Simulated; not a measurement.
# Hg3I: a trial structure relaxed, part 2 of 2

Aim: relax Hg3I from this start, Cu3Au (L1_2) type (Pm-3m, No. 221), and see where it ends.

DFT PBE, scalar-relativistic, plane waves, PAW.

### 4 Relaxation repeated from the new cell

Input file input.yaml:

```yaml
crystal:
  lattice:
    - [5.0499631843, 0.0, 0.0]
    - [0.0, 5.0499631843, 0.0]
    - [0.0, 0.0, 5.0499631843]
  atoms:
    - { symbol: Hg, position: [0.0, 0.5, 0.5] }
    - { symbol: Hg, position: [0.5, 0.0, 0.5] }
    - { symbol: Hg, position: [0.5, 0.5, 0.0] }
    - { symbol: I, position: [0.0, 0.0, 0.0] }
basis:
  ecutwfc: 420
kpoints:
  mp_grid: { grid: [10, 10, 10] }
hamiltonian:
  xc: pbe
scf:
  occupations: { method: gaussian, width: 0.1 }
output:
  forces: true
  stress: true
  eigenvalues: true
relax:
  adjacent_minimum: "off"
  f_tol: 0.01
  max_steps: 80
  cell: { stress_tol: 0.05 }
```

Launch:

```bash
dft run input.yaml --threads 1 --pin off --max-ram 2560MiB --backend cpu --events-out ev --progress --plain --runs-dir out
```

Output, shortened:

```text
Warning: RAYON_NUM_THREADS=1 ignored (pool sized by the plan → 1); use --threads N
[...]
Pseudopotentials: kind: paw
Pseudopotential: Hg, paw, valence charge 20, recommended cutoff 420 eV (normal), Hg.paw
Pseudopotential: I, paw, valence charge 17, recommended cutoff 420 eV (normal), I.paw
Functional definition: PBE
[...]
Crystal: 4 atoms, lattice volume = 128.785 Å³
Basis set: ecut = 420 eV, 2517 PW (Γ), exchange–correlation on 72×72×72 points (8 copies of the dense FFT grid, shifted against one another)
Bands: 47, of which v1, the nominal top of the filled ones, is band 39 counted from 1 (38 counted from 0)
Symmetry: 48 space group operations
Space group: Pm-3m (ITA 221), of the structure as read, at distance tolerance 5.0e-5 Å
k-points: 56 of 1000
[...]
SCF iter   1: F=—  HF=-48952.902715 eV  |F-HF|=—  |Δ(HF+E_count)|=         —  Δρ=1.34e-3  dr2=6.65e-3  ethr=1.77e-3  ⟨swp⟩=8.3  Hψ=10681  notcnv=0  defer=8
[...]
  atom   1  Hg     0.00000000     0.00000000     0.00000000
  atom   2  Hg     0.00000000    -0.00000000    -0.00000000
  atom   3  Hg     0.00000000    -0.00000000     0.00000000
  atom   4  I     -0.00000000     0.00000000     0.00000000
[...]
--- Stress (GPa, compression-positive) ---
        0.006424       0.000000       0.000000
        0.000000       0.006424       0.000000
        0.000000       0.000000       0.006424
  P = ⅓ Tr σ = 0.0064 GPa (0.064 kbar)
--- Band table (eV; the first three rows and the last of 56) ---
[...]
--- Relaxed structure (1 steps of the walk, 1 accepted, 1 SCFs on fresh bases) ---
  F+E_penalty+E_count = -48952.90260788 eV   max|allowed force component| = 6.265e-29 eV/Å   (the final SCF, on the basis selected at the relaxed cell)
  cell:  # Å, volume = 128.7848 Å³
    - [5.0499631843, 0.0, 0.0]
    - [0.0, 5.0499631843, 0.0]
    - [0.0, 0.0, 5.0499631843]
  atoms:
    - { symbol: Hg, position: [0.0, 0.5, 0.5] }
    - { symbol: Hg, position: [0.5, 0.0, 0.5] }
    - { symbol: Hg, position: [0.5, 0.5, 0.0] }
    - { symbol: I, position: [0.0, 0.0, 0.0] }
```

Wall time 32 s (1 thread of Arm Neoverse V2, shared host); peak memory 0.52 GiB.

Step by step:

```
step  energy from step 1 (eV/cell)  largest force component (eV/Å)  pressure (GPa)  volume (Å³)
   1                        0.0000                          0.0000            0.01       128.78
   2                        0.0000                          0.0000            0.01       128.78
```

Step 1 is the start. Step 2 repeats the geometry before it on a plane-wave basis chosen anew for that cell, so its energy need not be comparable with the rows above.

|  | before | after | change |
| --- | --- | --- | --- |
| a (Å) | 5.050 | 5.050 | 0.0 % |
| b (Å) | 5.050 | 5.050 | 0.0 % |
| c (Å) | 5.050 | 5.050 | 0.0 % |
| volume (Å³/atom) | 32.20 | 32.20 | 0.0 % |
| shortest distance (Å) | 3.571 | 3.571 | 0.0 % |
| space group (0.01 Å) | Pm-3m | Pm-3m | same |

Forces and stress were held to the start's 48 operations: a distortion of lower symmetry was not tested.

### 5 Changed: xc lda, occupations.method cold, occupations.width 0.025, ecutwfc left out

input.yaml: that of step 4 with these lines changed.

```diff
@@ -10,4 +10,2 @@
     - { symbol: I, position: [0.0, 0.0, 0.0] }
-basis:
-  ecutwfc: 420
 kpoints:
@@ -15,9 +13,9 @@
 hamiltonian:
-  xc: pbe
+  xc: lda
 scf:
-  occupations: { method: gaussian, width: 0.1 }
+  occupations: { method: cold, width: 0.025 }
 output:
   forces: true
+  eigenvalues: true
   stress: true
-  eigenvalues: true
 relax:
```

Launch:

```bash
dft run input.yaml --threads 1 --pin off --max-ram 2560MiB --backend cpu --events-out ev --progress --plain --runs-dir out
```

Output, shortened:

```text
Warning: RAYON_NUM_THREADS=1 ignored (pool sized by the plan → 1); use --threads N
[...]
[... 3 set-up lines as earlier in the session ...]
Functional definition: SPW92
[...]
Crystal: 4 atoms, lattice volume = 128.785 Å³
Basis set: ecut = 420 eV, 2517 PW (Γ)
Bands: 47, of which v1, the nominal top of the filled ones, is band 39 counted from 1 (38 counted from 0)
[... 2 set-up lines as earlier in the session ...]
k-points: 56 of 1000
[...]
SCF iter   1: F=—  HF=-47922.135170 eV  |F-HF|=—  |Δ(HF+E_count)|=         —  Δρ=5.31e-3  dr2=5.40e-2  ethr=1.77e-3  ⟨swp⟩=8.0  Hψ=10527  notcnv=0  defer=6
[...]
  atom   4  I     -0.00000000    -0.00000000    -0.00000000
[...]
--- Stress (GPa, compression-positive) ---
       -0.018908       0.000000       0.000000
        0.000000      -0.018908      -0.000000
        0.000000      -0.000000      -0.018908
  P = ⅓ Tr σ = -0.0189 GPa (-0.189 kbar)
--- Band table (eV; the first three rows and the last of 56) ---
[...]
--- Relaxed structure (5 steps of the walk, 5 accepted, 1 SCFs on fresh bases) ---
  F+E_penalty+E_count = -47922.52823777 eV   max|allowed force component| = 1.282e-29 eV/Å   (the final SCF, on the basis selected at the relaxed cell)
  cell:  # Å, volume = 104.4541 Å³
    - [4.709504599238037, 1.5086451231033349e-33, 3.6271680619292946e-33]
    - [4.814824860968089e-34, 4.709504599238037, 0.0]
    - [-4.8148248609680905e-34, 0.0, 4.709504599238037]
  atoms:
    - { symbol: Hg, position: [1.1917970204178348e-35, 0.5, 0.5] }
    - { symbol: Hg, position: [0.5, 8.342579142693605e-36, 0.5] }
    - { symbol: Hg, position: [0.5, 0.5, 8.739844816335697e-36] }
    - { symbol: I, position: [6.276797640875741e-35, -3.178125387761622e-36, -2.3835940407894214e-36] }
```

It took 83 s on 1 thread of Arm Neoverse V2, shared host; peak memory 0.51 GiB.

```csv
run,ending,energy change,pressure (GPa),gap (eV),force (eV/Å),cycles,time
step 4,converged,-,0.0,0.00,0.00,-,32 s
variant,converged,not comparable,0.0,0.00,0.00,41,83 s
```

A change of functional puts the total energy on another scale; the final volume goes from 128.78 to 104.45 Å³. The smearing changed too. Cost: 83 s against 32 s.

### 6 Results

What follows sums up all 2 parts. Changes of volume or cell count from the first structure of part 1.

Formation energies count from the elements, computed with the same settings in runs not shown here.

| quantity | value |
| --- | --- |
| cell | a = 5.050 Å, b = 5.050 Å, c = 5.050 Å, α = 90.00°, β = 90.00°, γ = 90.00° |
| space group | Pm-3m (No. 221) |
| volume | 32.20 Å³/atom |
| gap on the mesh | none (metal) |
| formation energy from the elements | +0.086 eV/atom |

In words: The space group stayed Pm-3m, and from the first guess the volume went from 28.76 to 32.20 Å³/atom. The formation energy of +0.09 eV/atom is positive, so the elements lie lower than this structure; another structure of the compound can lie lower. Spin-orbit coupling is left out for Hg, I. The final runs have no spin polarisation, so no magnetic state was tried and one may lie lower.
